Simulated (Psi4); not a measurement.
# HSE06/def2-TZVP (density fitting) run of C6H10O2 (SMILES CC(=O)C(C)C(C)=O)

What is the vertical ionisation energy of C6H10O2 at HSE06/def2-TZVP (density fitting)? 

The results are computed with Psi4 1.11.

**1. The molecule**

The species is C6H10O2 (18 atoms), meant as a singlet with charge 0. As SMILES, `CC(=O)C(C)C(C)=O`. Geometry: relaxed at PBE0-D4/def2-TZVP. This is one conformer, not always the lowest.

Some bond lengths: C1–C2 1.500 Å, C2–O3 1.206 Å, C2–C4 1.531 Å, C4–C5 1.518 Å, C4–C6 1.531 Å, C6–C7 1.498 Å, C6–O8 1.205 Å, C1–H9 1.093 Å, C1–H10 1.088 Å, C1–H11 1.093 Å, C4–H12 1.093 Å, C5–H13 1.092 Å, C5–H14 1.092 Å, C5–H15 1.090 Å, C7–H16 1.088 Å, C7–H17 1.093 Å. Some angles: C1–C2–O3 122.5°, C1–C2–C4 117.2°, O3–C2–C4 120.2°, C2–C4–C5 114.5°, C2–C4–C6 105.2°, C5–C4–C6 111.7°, C4–C6–C7 115.8°, C4–C6–O8 121.0°, C7–C6–O8 123.2°, C2–C1–H9 110.2°.

**2. Energy and gradient at HSE06/def2-TZVP (density fitting)**

c6h10o2.dat reads:

```
memory 2200 MB

molecule molecule1 {
  0 1
  C     -2.064270    -0.548380     0.405820
  C     -0.660470    -0.569390     0.933390
  O     -0.283020    -1.383580     1.738680
  C      0.316680     0.461920     0.363990
  C     -0.301010     1.815310     0.062890
  C      0.897850    -0.188120    -0.894740
  C      2.063670    -1.103420    -0.677690
  O      0.414150     0.017210    -1.979130
  H     -2.057240    -0.510230    -0.686790
  H     -2.599020    -1.428940     0.755840
  H     -2.580110     0.351950     0.750390
  H      1.115010     0.538790     1.105930
  H      0.473010     2.519890    -0.246760
  H     -0.797050     2.226010     0.944540
  H     -1.021600     1.745290    -0.751330
  H      2.276980    -1.669410    -1.582530
  H      1.867290    -1.770710     0.165460
  H      2.939140    -0.504170    -0.407970
  symmetry c1
}

set basis def2-TZVP
set reference rks
set puream true
set e_convergence 1e-09
set d_convergence 1e-08
set scf_type df
set dft_radial_points 99
set dft_spherical_points 590

e, wfn = gradient('hse06', return_wfn=True)
oeprop(wfn, 'QUADRUPOLE', 'WIBERG_LOWDIN_INDICES', 'DIPOLE')
```

Started as:

```sh
$ psi4 -i c6h10o2.dat -o c6h10o2.out -n 1
```

c6h10o2.out, cut to the lines that bear on the results:

```text
[...]
  Running in c1 symmetry.
[...]
  Nuclear repulsion =  383.779186210406749
[...]
  Multiplicity = 1
[...]
  Nalpha       = 31
  Nbeta        = 31
[...]
    Number of basis functions: 308
[...]
   @DF-RKS iter   1:  -384.17762183909826   -1.45526e-01   3.89759e-03 DIIS/ADIIS
[...]
   @DF-RKS iter  13:  -384.84473980285856    6.82121e-13   2.96190e-09 DIIS
[...]
    Orbital Energies [Eh]
    ---------------------
    Doubly Occupied:
       1A    -19.191926     2A    -19.190510     3A    -10.310090
       4A    -10.309679     5A    -10.234481     6A    -10.215496
       7A    -10.214738     8A    -10.212413     9A     -1.075459
      10A     -1.069134    11A     -0.828322    12A     -0.766223
      13A     -0.746015    14A     -0.671470    15A     -0.572027
      16A     -0.527300    17A     -0.496818    18A     -0.486978
      19A     -0.469228    20A     -0.445552    21A     -0.442608
      22A     -0.434698    23A     -0.416676    24A     -0.403043
      25A     -0.389463    26A     -0.380113    27A     -0.372123
      28A     -0.364446    29A     -0.358551    30A     -0.269306
      31A     -0.252298
[...]
  @DF-RKS Final Energy:  -384.84473980285856
   => Energetics <=
    Nuclear Repulsion Energy =            383.7791862104067491
    One-Electron Energy =               -1283.2533864690472001
    Two-Electron Energy =                 555.9051507744509308
    DFT Exchange-Correlation Energy =     -41.2756903186691488
    Empirical Dispersion Energy =           0.0000000000000000
    VV10 Nonlocal Energy =                  0.0000000000000000
    Total Energy =                       -384.8447398028586122
[...]
  -Total Gradient:
     Atom            X                  Y                   Z
    ------   -----------------  -----------------  -----------------
       1        0.000385909317     0.000069274594    -0.000059750546
       2        0.000179026965     0.000121353483    -0.000220882874
       3        0.000080672977     0.000195322773    -0.000286824167
       4       -0.000127305638    -0.000045671751    -0.000117899344
       5        0.000082382537    -0.000520422344    -0.000006215875
       6       -0.000287232010     0.000046022143     0.000158030047
       7       -0.000377893318     0.000198686978     0.000134705663
       8       -0.000077606783    -0.000013164540     0.000321771415
       9        0.000131208503     0.000044778710    -0.000153503108
      10       -0.000013537237    -0.000133463218     0.000057127523
      11        0.000039917558     0.000167301344     0.000050867965
      12        0.000102641643    -0.000035039273     0.000068699389
[...]
 Multipole Moments:
 ------------------------------------------------------------------------------------
     Multipole            Electronic (a.u.)      Nuclear  (a.u.)        Total (a.u.)
 ------------------------------------------------------------------------------------
 L = 1.  Multiply by 2.5417464519 to convert [e a0] to [Debye]
 Dipole X            :          0.8214751           -0.7489487            0.0725264
 Dipole Y            :         -2.6547391            3.2023492            0.5476101
 Dipole Z            :          0.0231816            0.1640394            0.1872210
 Magnitude           :                                                    0.5832569
 L = 2.  Multiply by 1.3450342976 to convert [e a0^2] to [Debye ang]
 Quadrupole XX       :       -387.5850521          356.2422759          -31.3427762
 Quadrupole XY       :         38.7015605          -39.2411256           -0.5395651
[...]
```

Wall time 11 min (1 thread of Intel Xeon Platinum 8259CL at 2.50GHz (Skylake/Cascade Lake), shared host); peak memory 2.6 GiB.

**3. The doublet cation: the energy at UHSE06/def2-TZVP (density fitting)**

calc.inp reads:

```
memory 2200 mb

molecule geom {
  1 2
  C     -2.064270    -0.548380     0.405820
  C     -0.660470    -0.569390     0.933390
  O     -0.283020    -1.383580     1.738680
  C      0.316680     0.461920     0.363990
  C     -0.301010     1.815310     0.062890
  C      0.897850    -0.188120    -0.894740
  C      2.063670    -1.103420    -0.677690
  O      0.414150     0.017210    -1.979130
  H     -2.057240    -0.510230    -0.686790
  H     -2.599020    -1.428940     0.755840
  H     -2.580110     0.351950     0.750390
  H      1.115010     0.538790     1.105930
  H      0.473010     2.519890    -0.246760
  H     -0.797050     2.226010     0.944540
  H     -1.021600     1.745290    -0.751330
  H      2.276980    -1.669410    -1.582530
  H      1.867290    -1.770710     0.165460
  H      2.939140    -0.504170    -0.407970
  symmetry c1
  no_reorient
  no_com
}

set {
  basis                def2-TZVP
  reference            uks
  puream               true
  e_convergence        1e-09
  d_convergence        1e-08
  scf_type             df
  dft_radial_points    99
  dft_spherical_points 590
  maxiter              100
}

result, w = energy('hse06', return_wfn=True)
oeprop(w, 'MAYER_INDICES', 'DIPOLE', 'LOWDIN_CHARGES', title='HSE06')
print_variables()
```

Started as:

```sh
$ psi4 calc.inp calc.out -n 1
```

calc.out, cut to the lines that bear on the results:

```text
[...]
  Running in c1 symmetry.
[...]
  Nuclear repulsion =  383.779186210406749
[...]
  Multiplicity = 2
[...]
  Nalpha       = 31
  Nbeta        = 30
[...]
    Number of basis functions: 308
[...]
   @DF-UKS iter   1:  -384.00482292386130    2.72728e-02   3.39465e-03 ADIIS/DIIS
[...]
   @DF-UKS iter  19:  -384.50960054871302   -1.89857e-11   7.33042e-09 DIIS
[...]
   @S^2 Observed:                7.673131628E-01
[...]
    Orbital Energies [Eh]
    ---------------------
    Alpha Occupied:
       1A    -19.463522     2A    -19.454331     3A    -10.540760
       4A    -10.535669     5A    -10.467446     6A    -10.410495
       7A    -10.406871     8A    -10.391979     9A     -1.328020
      10A     -1.318820    11A     -1.047184    12A     -0.967245
      13A     -0.942702    14A     -0.867125    15A     -0.793924
      16A     -0.740990    17A     -0.712306    18A     -0.710599
      19A     -0.683643    20A     -0.671753    21A     -0.648758
      22A     -0.639075    23A     -0.610117    24A     -0.589702
      25A     -0.587689    26A     -0.583885    27A     -0.575752
      28A     -0.567163    29A     -0.557767    30A     -0.514948
      31A     -0.501521
[...]
  @DF-UKS Final Energy:  -384.50960054871302
   => Energetics <=
    Nuclear Repulsion Energy =            383.7791862104067491
    One-Electron Energy =               -1270.1523895073651147
    Two-Electron Energy =                 542.8397365255365230
    DFT Exchange-Correlation Energy =     -40.9761337772912455
    Empirical Dispersion Energy =           0.0000000000000000
    VV10 Nonlocal Energy =                  0.0000000000000000
    Total Energy =                       -384.5096005487130242
  UHF NO Occupations:
  HONO-2 :   29  A 1.9992517
  HONO-1 :   30  A 1.9930347
[...]
 Multipole Moments:
 ------------------------------------------------------------------------------------
     Multipole            Electronic (a.u.)      Nuclear  (a.u.)        Total (a.u.)
 ------------------------------------------------------------------------------------
 L = 1.  Multiply by 2.5417464519 to convert [e a0] to [Debye]
 Dipole X            :         -3.9648431            4.1198864            0.1550433
 Dipole Y            :         19.3289572          -19.3223929            0.0065643
 Dipole Z            :          1.5727801           -1.3508896            0.2218905
 Magnitude           :                                                    0.2707709
[...]
```

Wall time 19 min (1 thread of Intel Xeon Platinum 8259CL at 2.50GHz (Skylake/Cascade Lake), shared host); peak memory 1.8 GiB.

**4. What came out**

At HSE06/def2-TZVP (density fitting):

```
                                          quantity          value
                     singlet C6H10O2: total energy  -384.84474 Eh
                    singlet C6H10O2: dipole moment         1.48 D
                      singlet C6H10O2: HOMO energy       -6.87 eV
                      singlet C6H10O2: LUMO energy       -1.68 eV
                    singlet C6H10O2: HOMO–LUMO gap        5.19 eV
         singlet C6H10O2: largest force on an atom     0.027 eV/Å
                      doublet cation: total energy  -384.50960 Eh
doublet cation: HOMO energy (highest over α and β)      -12.48 eV
 doublet cation: LUMO energy (lowest over α and β)      -11.37 eV
                              doublet cation: ⟨S²⟩          0.767
vertical ionisation energy (to the doublet cation)       9.120 eV
```

In words: Removing an electron at fixed nuclei costs 9.12 eV (880 kJ/mol). The negative HOMO energy of the first species, 6.87 eV, lies 2.25 eV below that difference.
